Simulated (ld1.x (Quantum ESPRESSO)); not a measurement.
# A PAW potential for praseodymium, from input to tests

Do these settings give a usable potential? It is generated, then checked for transferability, scattering, ghosts and hardness.

Program: ld1.x (Quantum ESPRESSO) 7.5. Reference atom: PBE, scalar-relativistic, spherical and spin-unpolarised. All values are calculated.

**1. Settings**

Typed settings, in words:

| Property | Result |
| --- | --- |
| element | praseodymium (Pr, Z = 59) |
| type | PAW |
| frozen core | [Kr] 4d10 |
| valence charge | 13 |
| reference configuration | 4f3 5s2 5p6 5d0 6s2 6p0 |
| partial waves | 5s (bound): rcut 1.95, rcutus 2.15 bohr; 6s (bound): rcut 1.95, rcutus 2.15 bohr; 5p (bound): rcut 2.65, rcutus 3.05 bohr; 6p (bound, empty): rcut 2.65, rcutus 3.05 bohr; 5d (bound, empty): rcut 1.90, rcutus 2.55 bohr; 5d channel at 0.75 Ry: rcut 1.90, rcutus 2.55 bohr; 4f (bound): rcut 1.20, rcutus 1.40 bohr; 4f channel at 3 Ry: rcut 1.20, rcutus 1.40 bohr |
| local potential | all-electron potential smoothed inside 2.15 bohr (lloc = -2) |
| core correction | Bessel-smoothed model core inside 0.95 bohr |
| augmentation charge | PSQ, inside the norm-conserving radii |

**2. The generation run**

Pr.in reads:

```
 &input
   title='Pr', zed=59., rel=1, dft='PBE', iswitch=3,
   config='[Xe] 4f3 5d0 6s2 6p0',
   nld=4, rlderiv=3.30, eminld=-5.0, emaxld=5.0, deld=0.02
 /
 &inputp
   pseudotype=3, lpaw=.true., tm=.true., lloc=-2, rcloc=2.15,
   nlcc=.true., new_core_ps=.true., rcore=0.95,
   which_augfun='PSQ', rmatch_augfun_nc=.true.,
   file_pseudopw='Pr.UPF', file_wfcaegen='ae.wfc', file_wfcncgen='nc.wfc', file_beta='beta', file_chi='chi', file_wfcusgen='us.wfc'
 /
8
5S  1  0   2.00   0.00  1.95  2.15  0.0
6S  2  0   2.00   0.00  1.95  2.15  0.0
5P  2  1   6.00   0.00  2.65  3.05  0.0
6P  3  1   0.00   0.00  2.65  3.05  0.0
5D  3  2   0.00   0.00  1.90  2.55  0.0
5D  3  2   0.00   0.75  1.90  2.55  0.0
4F  4  3   3.00   0.00  1.20  1.40  0.0
4F  4  3   0.00   3.00  1.20  1.40  0.0
 &test
   configts(1)='4f3 5s2 5p6 5d0 6s2 6p0'
 /
```

The run is started by

```
$ ld1.x < Pr.in > Pr.out
```

Output in Pr.out (without the banner and most projector matrices):

```text
     Program LD1 v.7.5
     --------------------------- All-electron run ----------------------------

     Pr
     scalar relativistic calculation

     atomic number is 59.00
     dft =PBE   lsd =0 sic =0 latt =0  beta=0.20 tr2=1.0E-14
     Exchange-correlation= PBE
                           (   1   4   3   4   0   0   0)
     mesh =1255 r(mesh) =  99.23220 a.u. xmin = -7.00 dx = 0.01250
     1 Ry =  13.60569312 eV, c = 137.03599908

     n l     nl                  e(Ry)          e(Ha)          e(eV)
     1 0     1S 1( 2.00)     -3073.5350     -1536.7675    -41817.5742
     2 0     2S 1( 2.00)      -494.4535      -247.2267     -6727.3822
     2 1     2P 1( 6.00)      -442.4011      -221.2006     -6019.1736
     3 0     3S 1( 2.00)      -106.6744       -53.3372     -1451.3792
     3 1     3P 1( 6.00)       -90.1906       -45.0953     -1227.1060
     4 0     4S 1( 2.00)       -21.2035       -10.6018      -288.4886
     4 1     4P 1( 6.00)       -15.8194        -7.9097      -215.2338
     3 2     3D 1(10.00)       -67.0594       -33.5297      -912.3895
     5 0     5S 1( 2.00)        -2.8684        -1.4342       -39.0260
     5 1     5P 1( 6.00)        -1.5782        -0.7891       -21.4720
     4 2     4D 1(10.00)        -8.1219        -4.0610      -110.5042
     4 3     4F 1( 3.00)        -0.0919        -0.0459        -1.2501
     5 2     5D 1( 0.00)        -0.1487        -0.0743        -2.0230
     6 0     6S 1( 2.00)        -0.2544        -0.1272        -3.4616
     6 1     6P 1( 0.00)        -0.0915        -0.0457        -1.2446

     final scf error:  9.3E-15 reached in  35 iterations

     Etot =  -18474.668431 Ry,   -9237.334216 Ha, -251360.669226 eV

     Ekin =   19622.613744 Ry,    9811.306872 Ha,  266979.260866 eV
     Encl =  -44822.601616 Ry,  -22411.300808 Ha, -609842.562557 eV
     Eh   =    7156.830563 Ry,    3578.415282 Ha,   97373.640376 eV
     Exc  =    -431.511122 Ry,    -215.755561 Ha,   -5871.007909 eV

     normalization and overlap integrals

     s(1S/1S) =  1.000000  <r> =   0.0241  <r2> =    0.0008  r(max) =   0.0153
     s(2S/2S) =  1.000000  <r> =   0.1031  <r2> =    0.0125  r(max) =   0.0872
     s(2P/2P) =  1.000000  <r> =   0.0905  <r2> =    0.0100  r(max) =   0.0705
     s(3S/3S) =  1.000000  <r> =   0.2723  <r2> =    0.0847  r(max) =   0.2491
     s(3P/3P) =  1.000000  <r> =   0.2704  <r2> =    0.0848  r(max) =   0.2429
     s(4S/4S) =  1.000000  <r> =   0.6225  <r2> =    0.4371  r(max) =   0.5755
     s(4P/4P) =  1.000000  <r> =   0.6594  <r2> =    0.4944  r(max) =   0.6050
     s(3D/3D) =  1.000000  <r> =   0.2475  <r2> =    0.0722  r(max) =   0.2014
     s(5S/5S) =  1.000000  <r> =   1.5077  <r2> =    2.5567  r(max) =   1.3464
     s(5P/5P) =  1.000000  <r> =   1.7670  <r2> =    3.5489  r(max) =   1.5257
     s(4D/4D) =  1.000000  <r> =   0.7272  <r2> =    0.6138  r(max) =   0.6360
     s(4F/4F) =  1.000001  <r> =   1.2101  <r2> =    2.1622  r(max) =   0.6942
     s(5D/5D) =  1.000000  <r> =   3.3279  <r2> =   13.7383  r(max) =   2.2761
     s(6S/6S) =  1.000000  <r> =   4.4989  <r2> =   22.9516  r(max) =   3.8476
     s(6P/6P) =  1.000000  <r> =   6.1811  <r2> =   43.8095  r(max) =   5.1293

     ------------------------ End of All-electron run ------------------------

     --------------------- Generating PAW atomic setup --------------------

      Generating local potential from pseudized AE potential:
      Matching radius rcloc =   2.1500
      Enforcing V''(0)=0 (lloc=-2)

      Local pseudo, rcloc= 2.165 Estimated cut-off energy=     6.79 Ry

      Computing core charge for nlcc:

       r > 0.96 : true rho core
      Core charge pseudized with two Bessel functions
      Integrated core pseudo-charge :  25.37
      Wfc-us  5S rcutus= 2.165  Estimated cut-off energy=    11.42 Ry
      Wfc-us  6S rcutus= 2.165  Estimated cut-off energy=    22.05 Ry
      Wfc-us  5P rcutus= 3.072  Estimated cut-off energy=     9.20 Ry
      Wfc-us  6P rcutus= 3.072  Estimated cut-off energy=    17.20 Ry
      Wfc-us  5D rcutus= 2.579  Estimated cut-off energy=    16.85 Ry
      Wfc-us  5D rcutus= 2.579  Estimated cut-off energy=    19.89 Ry
      Wfc-us  4F rcutus= 1.415  Estimated cut-off energy=    78.35 Ry
      Wfc-us  4F rcutus= 1.415  Estimated cut-off energy=   133.22 Ry

     Required augmentation: PSQ   radius:    3.050000

     Q pseudized with Bessel functions
     Expected ecutrho=     436.9223 due to l1=  3   l2=  3

     Estimated PAW energy = -507.901503 Ryd

     The PAW screened D coefficients
     2.83655     0.91917     0.00000     0.00000     0.00000     0.00000
     0.00000     0.00000
     0.91917     0.28261     0.00000     0.00000     0.00000     0.00000
     0.00000     0.00000
     0.00000     0.00000    -0.55307     0.35477     0.00000     0.00000
     0.00000     0.00000
     0.00000     0.00000     0.35477     0.09518     0.00000     0.00000
     0.00000     0.00000
     0.00000     0.00000     0.00000     0.00000     0.00301    -0.00207
     0.00000     0.00000
     0.00000     0.00000     0.00000     0.00000    -0.00207     0.00078
     0.00000     0.00000
     0.00000     0.00000     0.00000     0.00000     0.00000     0.00000
    -4.01827    -3.88863
     0.00000     0.00000     0.00000     0.00000     0.00000     0.00000
    -3.88863    -9.30271

     The PAW descreened D coefficients (US)
    -1.06730    -0.48016     0.00000     0.00000     0.00000     0.00000
     0.00000     0.00000
    -0.48016    -0.21845     0.00000     0.00000     0.00000     0.00000
     0.00000     0.00000
     0.00000     0.00000     0.88899    -0.31568     0.00000     0.00000
     0.00000     0.00000
     0.00000     0.00000    -0.31568    -0.99193     0.00000     0.00000
     0.00000     0.00000
     0.00000     0.00000     0.00000     0.00000    -0.01286    -0.00222
     0.00000     0.00000
     0.00000     0.00000     0.00000     0.00000    -0.00222     0.01533
     0.00000     0.00000
     0.00000     0.00000     0.00000     0.00000     0.00000     0.00000
    -1.85533    -3.17602
     0.00000     0.00000     0.00000     0.00000     0.00000     0.00000
    -3.17602    -9.41406

     ------------------- End of pseudopotential generation -------------------

     [... the all-electron block is printed once more ...]


     Computing logarithmic derivative in   3.29113
     Computing logarithmic derivative in   3.29113
     Computing the partial wave expansion
     R is outside the sphere for l=    0 j= 0.00
     R is outside the sphere for l=    0 j= 0.00
     R is outside the sphere for l=    1 j= 0.00
     R is outside the sphere for l=    1 j= 0.00
     R is outside the sphere for l=    2 j= 0.00
     R is outside the sphere for l=    2 j= 0.00
     R is outside the sphere for l=    3 j= 0.00
     R is outside the sphere for l=    3 j= 0.00

     ---------------------- Testing the pseudopotential ----------------------

     Pr
     scalar relativistic calculation

     atomic number is 59.00   valence charge is 13.00
     dft = SLA  PW   PBX  PBC   lsd =0 sic =0 latt =0  beta=0.20 tr2=1.0E-14
     mesh =1255 r(mesh) =  99.23220 xmin = -7.00 dx = 0.01250

     n l     nl             e AE (Ry)        e PS (Ry)    De AE-PS (Ry)
     4 3     4F   1( 3.00)       -0.09188       -0.09199        0.00011
     1 0     5S   1( 2.00)       -2.86836       -2.86846        0.00010
     2 1     5P   1( 6.00)       -1.57816       -1.57826        0.00009
     3 2     5D   1( 0.00)       -0.14869       -0.14875        0.00007
     2 0     6S   1( 2.00)       -0.25442       -0.25447        0.00005
     3 1     6P   1( 0.00)       -0.09148       -0.09152        0.00004

     eps = 8.8E-15  iter =  9

     Etot =  -18474.668431 Ry,   -9237.334216 Ha, -251360.669226 eV
     Etotps =  -507.901503 Ry,    -253.950751 Ha,   -6910.351985 eV

     Ekin =     180.959685 Ry,      90.479843 Ha,    2462.081944 eV
     Encl =    -339.246615 Ry,    -169.623308 Ha,   -4615.685340 eV
     Ehrt =      81.896427 Ry,      40.948213 Ha,    1114.257649 eV
     Ecxc =    -431.510999 Ry,    -215.755500 Ha,   -5871.006237 eV
     (Ecc =     -81.085388 Ry,     -40.542694 Ha,   -1103.222905 eV)

     ---------------------- End of pseudopotential test ----------------------
```

It took 1.7 s on 1 thread of Neoverse-V2, shared host. (Generation and the later configuration tests together.)

All-electron and pseudo partial waves u(r) = r·R(r), from the program's wave files:

```tsv
r (bohr)	6p AE	6p PS
0.152	0.0541	0.0187
0.305	0.0038	0.0725
0.458	-0.0988	0.1528
0.610	-0.0857	0.2467
0.762	-0.0075	0.3402
0.915	0.0776	0.4202
1.068	0.1409	0.4743
1.220	0.1753	0.4954
1.372	0.1835	0.4816
1.525	0.1708	0.4354
1.678	0.1426	0.3635
1.830	0.1047	0.2761
1.982	0.0609	0.1826
2.135	0.0139	0.0913
2.288	-0.0336	0.0091
2.440	-0.0798	-0.0603
2.592	-0.1241	-0.1175
2.745	-0.1661	-0.1649
2.898	-0.2052	-0.2051
3.050	-0.2409	-0.2409
3.202	-0.2736	-0.2736
3.355	-0.3034	-0.3034
3.508	-0.3301	-0.3301
3.660	-0.3537	-0.3537
3.812	-0.3744	-0.3744
3.965	-0.3924	-0.3924
```

**3. Testing the new file in other configurations**

Pr.test.in reads:

```
 &input
   title='Pr', zed=59., rel=1, dft='PBE', iswitch=2,
   config='[Xe] 4f3 5d0 6s2 6p0'
 /
 &test
   file_pseudo='Pr.UPF', nconf=8,
   configts(1)='4f3 5s2 5p6 5d0 6s2 6p0',
   configts(2)='4f3 5s2 5p6 5d0 6s1 6p0',
   configts(3)='4f3 5s2 5p6 5d0 6s0 6p0',
   configts(4)='4f2 5s2 5p6 5d0 6s0 6p0',
   configts(5)='4f3 5s2 5p6 5d0 6s1 6p1',
   configts(6)='4f3 5s2 5p5 5d0 6s2 6p0',
   configts(7)='4f3 5s1 5p6 5d0 6s2 6p0',
   configts(8)='4f2 5s2 5p6 5d1 6s1 6p0'
 /
```

The run is started by

```
$ ld1.x < Pr.test.in > Pr.test.out
```

Pr.test.out, the pseudopotential blocks:

```text
     ---------------------- Testing the pseudopotential ----------------------

     Pr
     scalar relativistic calculation

     atomic number is 59.00   valence charge is 13.00
     dft =SLA  PW   PBX  PBC   lsd =0 sic =0 latt =0  beta=0.20 tr2=1.0E-14
     mesh =1255 r(mesh) =  99.23220 xmin = -7.00 dx = 0.01250

     n l     nl             e AE (Ry)        e PS (Ry)    De AE-PS (Ry)
     4 3     4F   1( 3.00)       -0.09188       -0.09199        0.00011
     1 0     5S   1( 2.00)       -2.86836       -2.86846        0.00010
     2 1     5P   1( 6.00)       -1.57816       -1.57826        0.00009
     3 2     5D   1( 0.00)       -0.14869       -0.14875        0.00007
     2 0     6S   1( 2.00)       -0.25442       -0.25447        0.00005
     3 1     6P   1( 0.00)       -0.09148       -0.09152        0.00004

     eps = 8.8E-15  iter =  9

     Etot =  -18474.668431 Ry,   -9237.334216 Ha, -251360.669226 eV
     Etotps =  -507.901503 Ry,    -253.950751 Ha,   -6910.351985 eV

     Ekin =     180.959685 Ry,      90.479843 Ha,    2462.081944 eV
     Encl =    -339.246615 Ry,    -169.623308 Ha,   -4615.685340 eV
     Ehrt =      81.896427 Ry,      40.948213 Ha,    1114.257649 eV
     Ecxc =    -431.510999 Ry,    -215.755500 Ha,   -5871.006237 eV
     (Ecc =     -81.085388 Ry,     -40.542694 Ha,   -1103.222905 eV)

     ---------------------- End of pseudopotential test ----------------------

     ---------------------- Testing the pseudopotential ----------------------

     Pr
     [...]
     n l     nl             e AE (Ry)        e PS (Ry)    De AE-PS (Ry)
     4 3     4F   1( 3.00)       -0.51664       -0.51708        0.00043
     1 0     5S   1( 2.00)       -3.29890       -3.29954        0.00064
     2 1     5P   1( 6.00)       -2.00786       -2.00838        0.00052
     3 2     5D   1( 0.00)       -0.53977       -0.54001        0.00024
     2 0     6S   1( 1.00)       -0.59394       -0.59398        0.00004
     3 1     6P   1( 0.00)       -0.38207       -0.38216        0.00009

     eps = 4.0E-15  iter = 11

     Etot =  -18474.247966 Ry,   -9237.123983 Ha, -251354.948500 eV
     Etotps =  -507.480853 Ry,    -253.740427 Ha,   -6904.628755 eV
     dEtot_ae =       0.420466 Ry
     dEtot_ps =       0.420650 Ry,   Delta E=      -0.000184 Ry

     [...]
     ---------------------- End of pseudopotential test ----------------------

     ---------------------- Testing the pseudopotential ----------------------

     Pr
     [...]
     n l     nl             e AE (Ry)        e PS (Ry)    De AE-PS (Ry)
     4 3     4F   1( 3.00)       -1.01718       -1.01446       -0.00272
     1 0     5S   1( 2.00)       -3.80489       -3.80409       -0.00081
     2 1     5P   1( 6.00)       -2.50940       -2.50891       -0.00049
     3 2     5D   1( 0.00)       -0.99255       -0.99255        0.00001
     2 0     6S   1( 0.00)       -0.96939       -0.96960        0.00021
     3 1     6P   1( 0.00)       -0.69991       -0.70029        0.00038

     eps = 9.7E-16  iter = 12

     Etot =  -18473.466989 Ry,   -9236.733495 Ha, -251344.322773 eV
     Etotps =  -506.699529 Ry,    -253.349765 Ha,   -6893.998299 eV
     dEtot_ae =       1.201442 Ry
     dEtot_ps =       1.201974 Ry,   Delta E=      -0.000532 Ry

     [...]
     ---------------------- End of pseudopotential test ----------------------
```

5 tests gave no usable energy difference (4f2 5s2 5p6 5d0 6s0 6p0; 4f3 5s2 5p6 5d0 6s1 6p1; 4f3 5s2 5p5 5d0 6s2 6p0; 4f3 5s1 5p6 5d0 6s2 6p0; others); the test run stopped with "negative rho".

Energies count from the reference configuration 4f3 5s2 5p6 5d0 6s2 6p0; the error is all-electron less pseudo.

```tsv
valence configuration	charge	ΔE all-electron (eV)	error AE − PS (meV)
4f3 5s2 5p6 5d0 6s1 6p0	+1	5.721	-2.5
4f3 5s2 5p6 5d0 6s0 6p0	+2	16.346	-7.2
```

**4. Does it scatter like the atom?**

Taken from the files of the generation run. The phase is arctan(r·u′/u) with u = r·R, unwrapped, with energies in Ry. A pole is an energy at which the radial function vanishes at the test radius. The pseudo phase is shifted by a multiple of π to meet the all-electron one at the reference energy. Levels narrower than the energy grid can be missing from the poles. Left out: p, d, where the overlap operator is not positive , so their phases aren't trusted. The last column is the largest difference on the grid between −1 and +1 Ry.

| channel | radius (bohr) | reference (Ry) | poles AE | poles PS | window around the reference with phases within 0.05 rad (Ry) | largest difference near zero (rad) |
| --- | --- | --- | --- | --- | --- | --- |
| s | 3.29 | -0.25 | -2.83, 1.95 | -2.83, 1.88 | below 3.0 | 0.004 |
| f | 3.29 | -0.09 | -0.05, 2.81 | -0.05, 2.81 | below 4.8 | 0.002 |

Phases (rad) along the scan:

```tsv
E (Ry)	s AE	s PS	f AE	f PS
-5.00	1.421	1.421	1.441	1.441
-4.48	1.409	1.409	1.434	1.435
-3.96	1.394	1.394	1.427	1.427
-3.44	1.366	1.366	1.417	1.417
-2.92	0.657	0.653	1.406	1.406
-2.40	-1.762	-1.762	1.392	1.392
-1.88	-1.814	-1.814	1.373	1.373
-1.36	-1.881	-1.881	1.347	1.347
-0.84	-2.009	-2.009	1.305	1.305
-0.32	-2.393	-2.393	1.181	1.182
0.20	-3.763	-3.765	-1.870	-1.869
0.72	-4.422	-4.425	-2.133	-2.132
1.24	-4.603	-4.607	-3.147	-3.143
1.76	-4.689	-4.696	-4.332	-4.331
2.28	-4.747	-4.761	-4.597	-4.597
2.80	-4.799	-4.831	-4.710	-4.710
3.32	-4.859	-4.957	-4.792	-4.792
3.84	-4.953	-5.660	-4.888	-4.887
4.36	-5.175	-7.554	-5.087	-5.083
4.88	-6.206	-7.766	-6.172	-6.107
```

**5. Cutoff and ghost test in a Bessel basis**

A separate test, outside the generator: the pseudo-atom's Hamiltonian at the reference potential is diagonalised in spherical Bessel functions j_l(qr) that vanish at 20 bohr, with q² up to the cutoff.

No cutoffs are read. The overlap operator is not positive in p, d (lowest eigenvalue -0.365), so the test is not defined there. The ghost test is not conclusive.

**6. Results**

```
                                                quantity                                                     value
                                                 cutoffs                                            not determined
                                            bound ghosts                                            not determined
                            largest test error (AE − PS)  -7.2 meV, for 4f3 5s2 5p6 5d0 6s0 6p0 (5 tests unsolved)
largest phase difference near zero energy, channels read                                                 0.004 rad
         lowest eigenvalue of the overlap (Bessel basis)                                                -0.365 (d)
               density cutoff estimated by the generator                                                    437 Ry
```

The overlap operator is not positive definite in p, d, so a plane-wave run would break down once the basis is large enough. By total energies transferability is good where solved: the largest error is 7.2 meV on 16.3 eV, for 4f3 5s2 5p6 5d0 6s0 6p0. The test run broke off, so later configurations gave nothing; the verdict rests on few tests. No cutoffs are read. Ghosts could not be judged. Near zero energy the phases of the channels with partial waves that could be evaluated agree within 0.004 rad. These are tests on the free atom; a crystal test is still owed.
